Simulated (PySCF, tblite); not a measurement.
**C3H11FGaN: geometry, infrared bands and NMR shifts**

Aim: predict the infrared bands and NMR shifts of C3H11FGaN (`CC[C@@H](F)[GaH2-][NH3+]`).

The runs use tblite 0.8.0 and PySCF 2.14.0, with density-fitted response routines of our own; the level of theory stands in each step. All values are computed, except where a source is named. Atoms are numbered from 0 throughout.

## (1) Starting geometry

17 atoms, charge 0, multiplicity 1; geometry from: force field or distance geometry start.

Bonds of the start (Å): C0–C1 1.51, C1–C2 1.53, C2–F3 1.40, C2–Ga4 2.00, Ga4–N5 1.90, C0–H6 1.11, C0–H7 1.12, C0–H8 1.11, C1–H9 1.12, C1–H10 1.12, C2–H11 1.12, Ga4–H12 1.61, Ga4–H13 1.61, N5–H14 1.05, N5–H15 1.04, N5–H16 1.05.

## (2) Relaxing the molecule with GFN2-xTB

Job settings and geometry (Å):

```
{"job": {"kind": "relax", "xc": "GFN2-xTB", "basis": "xTB"}, "charge": 0, "multiplicity": 1}
C     -2.516900     0.516300     0.322400
C     -1.106400     0.010700     0.510500
C     -0.328700    -0.055100    -0.800700
F     -0.200500     1.226900    -1.342200
Ga     1.489600    -0.831700    -0.525300
N      2.428800     0.199500     0.768900
H     -3.081600    -0.141400    -0.375900
H     -2.506800     1.556600    -0.081100
H     -3.048500     0.528900     1.301100
H     -0.573200     0.674700     1.234400
H     -1.150600    -1.013200     0.963900
H     -0.881400    -0.698200    -1.529200
H      2.292300    -0.799100    -1.915500
H      1.356300    -2.349600    -0.020300
H      2.092700    -0.037300     1.730700
H      2.269700     1.219400     0.616400
H      3.458200     0.004700     0.712000
```

Started as:

```console
OMP_NUM_THREADS=1 python probes_run.py task.json out
```

This one command runs all jobs of the session in turn.

The log of the run:

```text
step      E/eV     max force
  0    -567.20281    2.618
  1    -567.40785    1.848
  2    -567.52311    0.909
  3    -567.56682    0.509
  4    -567.60449    0.524
  5    -567.63038    0.463
  6    -567.65823    0.378
  7    -567.68015    0.386
  8    -567.69709    0.328
  9    -567.70816    0.214
 10    -567.71785    0.248
 11    -567.72712    0.268
 12    -567.73542    0.216
 13    -567.74248    0.226
 14    -567.74875    0.187
 15    -567.75479    0.208
 16    -567.76066    0.202
 17    -567.76609    0.165
 18    -567.77088    0.161
 19    -567.77515    0.163
 20    -567.77979    0.177
 21    -567.78617    0.245
 22    -567.79370    0.229
 23    -567.79947    0.189
 24    -567.80275    0.133
 25    -567.80489    0.126
 26    -567.80685    0.126
 27    -567.80859    0.087
 28    -567.80982    0.084
 29    -567.81093    0.083
 30    -567.81241    0.100
 31    -567.81446    0.111
 32    -567.81657    0.108
 33    -567.81812    0.083
 34    -567.81924    0.089
 35    -567.82027    0.086
 36    -567.82152    0.077
 37    -567.82276    0.086
 38    -567.82407    0.089
 39    -567.82543    0.100
 40    -567.82680    0.092
 41    -567.82791    0.070
 42    -567.82871    0.063
 43    -567.82939    0.066
 44    -567.83010    0.068
 45    -567.83082    0.076
 46    -567.83153    0.083
 47    -567.83223    0.082
 48    -567.83294    0.068
 49    -567.83358    0.061
 50    -567.83408    0.054
 51    -567.83446    0.052
 52    -567.83480    0.053
 53    -567.83509    0.052
 54    -567.83533    0.044
 55    -567.83553    0.036
 56    -567.83574    0.045
 57    -567.83599    0.061
 58    -567.83628    0.068
 59    -567.83661    0.061
 60    -567.83699    0.051
 61    -567.83749    0.062
 62    -567.83815    0.089
 63    -567.83896    0.097
 64    -567.83986    0.074
 65    -567.84070    0.059
 66    -567.84149    0.093
 67    -567.84252    0.143
 68    -567.84396    0.166
 69    -567.84558    0.139
 70    -567.84677    0.128
 71    -567.84773    0.080
 72    -567.84844    0.081
 73    -567.84929    0.074
 74    -567.84989    0.066
 75    -567.85086    0.050
 76    -567.85130    0.056
 77    -567.85153    0.048
 78    -567.85178    0.046
 79    -567.85215    0.041
 80    -567.85264    0.048
 81    -567.85300    0.048
 82    -567.85341    0.042
 83    -567.85372    0.035
 84    -567.85395    0.029
 85    -567.85407    0.025
 86    -567.85414    0.025
 87    -567.85420    0.022
 88    -567.85425    0.025
 89    -567.85430    0.019
 90    -567.85434    0.020
 91    -567.85439    0.022
 92    -567.85444    0.021
 93    -567.85451    0.026
 94    -567.85460    0.024
 95    -567.85469    0.027
 96    -567.85480    0.035
 97    -567.85493    0.035
 98    -567.85508    0.032
 99    -567.85522    0.026
100    -567.85532    0.020
101    -567.85538    0.019
102    -567.85545    0.018
103    -567.85555    0.020
104    -567.85568    0.025
105    -567.85578    0.019
106    -567.85583    0.040
107    -567.85589    0.016
108    -567.85593    0.009
```

Along the way: (not every step is listed)

```
step  energy from step 0 (eV)  largest force (eV/Å)
   0                   0.0000                2.6180
   1                  -0.2050                1.8478
   2                  -0.3203                0.9094
   3                  -0.3640                0.5092
   4                  -0.4017                0.5243
   5                  -0.4276                0.4629
   6                  -0.4554                0.3784
   7                  -0.4773                0.3856
   8                  -0.4943                0.3278
  17                  -0.5633                0.1649
  26                  -0.6040                0.1258
  35                  -0.6175                0.0857
  44                  -0.6273                0.0681
  53                  -0.6323                0.0517
  62                  -0.6353                0.0890
  71                  -0.6449                0.0795
  80                  -0.6498                0.0475
  89                  -0.6515                0.0194
  98                  -0.6523                0.0323
 103                  -0.6527                0.0205
 104                  -0.6529                0.0255
 105                  -0.6530                0.0193
 106                  -0.6530                0.0405
 107                  -0.6531                0.0162
 108                  -0.6531                0.0085
```

Distances of close pairs at the start and the end, largest changes first:

| bond | before (Å) | after (Å) | change (Å) |
| --- | --- | --- | --- |
| Ga4–N5 | 1.903 | 2.151 | +0.248 |
| C2–F3 | 1.398 | 1.454 | +0.056 |
| Ga4–H12 | 1.606 | 1.550 | -0.055 |
| Ga4–H13 | 1.605 | 1.558 | -0.048 |
| C2–Ga4 | 1.996 | 2.033 | +0.037 |
| N5–H16 | 1.049 | 1.019 | -0.030 |
| C0–H7 | 1.116 | 1.088 | -0.028 |
| N5–H14 | 1.046 | 1.019 | -0.027 |

The next job starts from the end point, and lists it.

## (3) Vibrational analysis with GFN2-xTB

Job settings and geometry (Å):

```
{"job": {"kind": "ir", "xc": "GFN2-xTB", "basis": "xTB"}, "charge": 0, "multiplicity": 1}
C     -2.489880     0.644148     0.366227
C     -1.278343    -0.271058     0.516979
C     -0.396511    -0.297917    -0.720799
F      0.150748     1.034025    -0.919386
Ga     1.469397    -1.099767    -0.618860
N      2.399028     0.371295     0.645200
H     -3.115091     0.311495    -0.459946
H     -2.168869     1.663735     0.162676
H     -3.088135     0.643177     1.275141
H     -0.682108     0.049851     1.378581
H     -1.603646    -1.298641     0.703506
H     -1.014939    -0.446688    -1.613728
H      2.349714    -0.846664    -1.869702
H      1.786005    -2.363527     0.234963
H      2.073885     0.388784     1.610843
H      2.190911     1.277713     0.224712
H      3.410837     0.252068     0.653521
```

The log of the run:

```text
mode    cm-1     km/mol
  1      43.2     12.85
  2      69.0      2.88
  3      90.1      0.53
  4     111.0      0.75
  5     151.1      5.04
  6     190.7     11.65
  7     211.2      2.20
  8     273.7      2.51
  9     290.7     40.57
 10     299.9      4.74
 11     382.0     35.02
 12     416.5     53.64
 13     433.4    105.99
 14     535.1     94.94
 15     575.3    146.74
 16     601.0    195.94
 17     703.2    441.48
 18     766.5     33.02
 19     845.4     75.60
 20     946.8      6.52
 21    1031.3      9.01
 22    1068.4     17.71
 23    1109.2      1.00
 24    1175.3     11.00
 25    1225.1    263.51
 26    1234.3      0.70
 27    1262.5      0.98
 28    1333.5      2.23
 29    1413.1      1.23
 30    1464.5      3.74
 31    1479.7     33.92
 32    1481.7     42.72
 33    1500.5      2.48
 34    1503.9      2.64
 35    1669.2    234.93
 36    1727.3    655.46
 37    2891.5     34.39
 38    2923.1     59.78
 39    2956.3     30.20
 40    3026.0     53.63
 41    3030.6     40.80
 42    3036.4     24.46
 43    3333.6     36.12
 44    3354.6     19.35
 45    3363.0     11.35
```

Which atoms move in the most intense modes:

| cm⁻¹ | km/mol | atoms |
| --- | --- | --- |
| 433 | 106.0 | H12 28 %, H13 24 % |
| 535 | 94.9 | H13 26 %, H12 22 %, H15 21 %, H14 17 % |
| 575 | 146.7 | H12 30 %, H13 24 %, C2 17 % |
| 601 | 195.9 | C2 30 %, H12 21 %, H13 12 %, H11 11 % |
| 703 | 441.5 | H12 50 %, H13 44 % |
| 1225 | 263.5 | H15 31 %, H16 27 %, H14 26 %, N5 15 % |
| 1669 | 234.9 | H13 75 %, H12 24 % |
| 1727 | 655.5 | H12 75 %, H13 23 % |

## (4) NMR shieldings: PBE0/pcSseg-1

Same as in step 3 but for these lines:

```diff
@@ -1,2 +1,2 @@
-{"job": {"kind": "ir", "xc": "GFN2-xTB", "basis": "xTB"}, "charge": 0, "multiplicity": 1}
+{"job": {"kind": "nmr", "xc": "PBE0", "basis": "pcSseg-1"}, "charge": 0, "multiplicity": 1}
 C     -2.489880     0.644148     0.366227
```

Method: GIAO PBE0/pcSseg-1 NMR shielding, non-relativistic, gas phase.

The log of the run:

```text
coarse grid: 60568 points
cycle   1  E = -2199.4855854870  dE = -3.401e-01  |g| = 1.039e+00  |ddm| = 3.486e+00
cycle   2  E = -2199.4235994450  dE =  6.199e-02  |g| = 1.240e+00  |ddm| = 1.132e+00
cycle   3  E = -2199.5912010831  dE = -1.676e-01  |g| = 1.325e-01  |ddm| = 7.223e-01
cycle   4  E = -2199.5935286661  dE = -2.328e-03  |g| = 6.194e-02  |ddm| = 1.092e-01
cycle   5  E = -2199.5940811094  dE = -5.524e-04  |g| = 8.695e-03  |ddm| = 4.008e-02
cycle   6  E = -2199.5940949430  dE = -1.383e-05  |g| = 1.862e-03  |ddm| = 8.812e-03
cycle   7  E = -2199.5940956644  dE = -7.213e-07  |g| = 6.482e-04  |ddm| = 1.726e-03
final grid: 128608 points
cycle   8  E = -2199.5940447750  dE = -7.974e-08  |g| = 7.795e-04  |ddm| = 2.595e-03
cycle   9  E = -2199.5940447090  dE =  6.592e-08  |g| = 9.445e-04  |ddm| = 1.384e-03
cycle  10  E = -2199.5940449235  dE = -2.144e-07  |g| = 4.518e-05  |ddm| = 7.130e-04
cycle  11  E = -2199.5940449238  dE = -3.333e-10  |g| = 1.581e-05  |ddm| = 3.789e-05
converged SCF energy = -2199.5940449238

GIAO shielding tensors (ppm)
atom      isotropic    diamagn.    paramagn.     s11        s22        s33       span
  0 C      171.840     246.296     -74.456    151.943    175.648    187.929     35.985
  1 C      152.293     247.657     -95.364    141.277    150.355    165.246     23.969
  2 C       79.635     250.535    -170.900     28.985     62.093    147.827    118.842
  3 F      425.423     478.467     -53.044    363.648    409.752    502.868    139.220
  4 Ga    1496.677    2636.644   -1139.967   1433.473   1496.001   1560.557    127.084
  5 N      241.572     317.528     -75.956    226.245    242.271    256.200     29.955
  6 H       30.836      29.150       1.686     26.865     28.398     37.246     10.381
  7 H       30.042      30.163      -0.121     25.148     29.943     35.035      9.887
  8 H       30.565      28.198       2.367     25.689     28.057     37.950     12.262
  9 H       29.888      33.302      -3.414     24.549     31.233     33.881      9.332
 10 H       29.907      31.166      -1.260     24.363     29.953     35.404     11.041
 11 H       26.492      32.434      -5.941     23.916     26.111     29.450      5.534
 12 H       27.343      29.151      -1.808     21.205     22.752     38.073     16.868
 13 H       27.213      28.784      -1.571     21.255     22.455     37.930     16.675
 14 H       29.825      31.207      -1.382     23.198     26.324     39.953     16.755
 15 H       29.006      31.447      -2.441     21.447     27.515     38.057     16.610
 16 H       29.984      28.158       1.826     23.282     25.274     41.396     18.114
```

Wall time 52 s (1 thread of Arm Neoverse V1, shared host); peak memory 0.75 GiB.

The references, computed at this level on geometries of the same kind, shield at (ppm): ¹H TMS 31.72, ¹³C TMS 186.9, ¹⁹F CFCl3 170.9, ¹⁵N NH3 267.7. Their shielding less the atom's gives the shift. The references are single molecules in the gas phase, so shifts against H2O, NH3, PH3, H3PO4 or CFCl3 are not on the usual liquid scales and can be off by tens of ppm. Atoms listed in one row are averaged.

```csv
atoms,environment,σ (ppm),δ (ppm)
C2,sp3 CH bonded to F and Ga,79.6,107.3
C1,sp3 CH2,152.3,34.6
C0,methyl carbon,171.8,15.1
H11,hydrogen on an sp3 CH bonded to F and Ga,26.49,5.22
H13,"hydrogen on a Ga bonded to C, N",27.21,4.50
H12,"hydrogen on a Ga bonded to C, N",27.34,4.37
"H14, H15, H16",hydrogen on a donor nitrogen of a Lewis adduct,29.61,2.11
H9,hydrogen on an sp3 CH2,29.89,1.83
H10,hydrogen on an sp3 CH2,29.91,1.81
"H6, H7, H8",hydrogen on a methyl carbon,30.48,1.24
F3,fluorine on an sp3 carbon,425.4,-254.5
Ga4,"Ga bonded to C, N, 2 H",1497,–
N5,donor nitrogen of a Lewis adduct,241.6,26.2
```

Charges from the same density, by scheme (e):

```csv
atoms,Mulliken,IAO,Hirshfeld,ESP fit
C0,-0.26,-0.42,-0.12,-0.25
C1,-0.25,-0.25,-0.08,0.25
C2,-0.21,-0.11,-0.06,-0.25
F3,-0.40,-0.37,-0.14,-0.25
Ga4,0.58,0.41,0.26,0.49
N5,-0.50,-0.58,-0.17,-0.62
```

Mayer bond orders: C0–C1 1.05, C1–C2 1.01, C2–F3 0.71, C2–Ga4 0.69, Ga4–N5 0.31.

The fields below are evaluated on a grid from the run's orbitals.

Frontier orbitals at PBE0/pcSseg-1, with the share of their density that lies nearest to each atom:

```
orbital  energy (eV)                                      lies on
   HOMO        -6.75                   C2 35 %; F3 15 %; H13 14 %
   LUMO         0.18  H14, H16 about 23 % each; H15 13 %; Ga4 9 %
```

ELF in a plane through or near 5 of the atoms.

Ten even steps from '0' (0.00) to '9' (1.00):
```
0000000000000000000000000000
0000000000000000000000000000
0000000000000000000000000000
0000000000000000000000000000
0000000111100000000000000000
0000144345300000000011100000
0000899767510001001346620000
0001999854510003114578730000
0001899836610002346147520000
0000266688510124577426300000
0000000131113558867699830000
0000000112416814732699960000
0000024515736913510399960000
0000147842415878830068710000
0000158973124458850001000000
0000036874210013530000000000
0000002442000000000000000000
0000000000000000000000000000
0000000000000000000000000000
0000000000000000000000000000
```
The map spans 11.8 Å across and 8.7 Å up, centred on the molecule. Atoms in the plane (x, y in Å): C0 (2.6, 0.3), C2 (0.3, -0.8), N5 (-2.3, 0.9), H6 (3.1, -0.6), H16 (-3.3, 1.0).

log10 of the density (e/Å³) in the same plane.

Values, 10 rows by 14 columns:
```
-4.0 -4.0 -4.0 -4.0 -4.0 -4.0 -4.0 -4.0 -4.0 -4.0 -4.0 -4.0 -4.0 -4.0
-4.0 -4.0 -4.0 -3.8 -3.3 -3.5 -4.0 -4.0 -4.0 -4.0 -4.0 -4.0 -4.0 -4.0
-4.0 -4.0 -3.1 -2.1 -1.6 -1.8 -2.9 -3.2 -3.0 -2.7 -2.5 -2.8 -3.7 -4.0
-4.0 -3.5 -1.6 -0.4  0.2 -0.4 -1.9 -1.8 -1.6 -1.1 -0.8 -1.3 -2.5 -4.0
-4.0 -3.5 -1.4  0.0  0.8 -0.2 -1.4 -1.1 -0.5  0.0  0.3 -0.7 -2.2 -3.7
-4.0 -3.7 -2.4 -1.3 -0.6 -0.4 -0.6  0.0  0.0 -0.1  0.2 -0.7 -2.2 -3.7
-4.0 -3.5 -2.3 -1.2 -0.2  1.5 -0.2  0.4 -0.2 -1.2 -0.7 -1.2 -2.6 -4.0
-4.0 -3.5 -2.4 -1.2 -0.5 -0.5 -0.9 -0.7 -0.8 -1.8 -2.2 -2.6 -3.5 -4.0
-4.0 -4.0 -2.9 -2.2 -1.8 -1.9 -2.2 -2.3 -2.3 -3.0 -3.8 -4.0 -4.0 -4.0
-4.0 -4.0 -3.9 -3.2 -2.9 -3.1 -3.5 -3.7 -3.9 -4.0 -4.0 -4.0 -4.0 -4.0
```
The map spans 11.8 Å across and 8.7 Å up, centred on the molecule. Atoms in the plane (x, y in Å): C0 (2.6, 0.3), C2 (0.3, -0.8), N5 (-2.3, 0.9), H6 (3.1, -0.6), H16 (-3.3, 1.0).

On the surface of density 0.002 e/bohr³ the electrostatic potential runs from -1.30 V near F3 to 2.36 V near H14.

## (5) What came out

| quantity | value |
| --- | --- |
| strongest single infrared mode (GFN2-xTB) | 1727 cm⁻¹, 655 km/mol |
| zero-point energy (GFN2-xTB) | 82.2 kcal/mol |
| ¹³C shifts against TMS (PBE0/pcSseg-1) | 107.3, 34.6, 15.1 ppm |
| ¹H shifts against TMS (PBE0/pcSseg-1, means over atoms taken as alike) | 5.22, 4.50, 4.37, 2.11, 1.83, 1.81, 1.24 ppm |
| ¹⁹F shifts against CFCl3 (PBE0/pcSseg-1) | -254.5 ppm |
| ¹⁵N shifts against NH3 (PBE0/pcSseg-1) | 26.2 ppm |
| shieldings of Ga (PBE0/pcSseg-1) | Ga4 1496.7 ppm |
| surface potential, least and greatest | -1.30 V and 2.36 V |

The optimisation took 108 steps and gained 0.653 eV; among the close pairs (by a distance rule), Ga4–N5 changed most, from 1.903 to 2.151 Å. No mode is imaginary among the 45: a minimum at this level. The strongest single mode, at 1727 cm⁻¹, moves mainly H12. GFN2-xTB is a fitted tight-binding method: band positions and strengths are rough. Its intensities can rank the bands wrongly. The most deshielded carbon is C2 (sp3 CH bonded to F and Ga), at 107.3 ppm: pulled downfield by the heteroatom. The most deshielded hydrogen is H11 (hydrogen on an sp3 CH bonded to F and Ga), at 5.22 ppm: its carbon carries F, an electronegative neighbour. At PBE0/pcSseg-1: The largest span, 139 ppm, is at F3, where the paramagnetic term is -53 ppm. Spin-orbit coupling is left out, which matters for shieldings and couplings at and beside the heavy atoms.
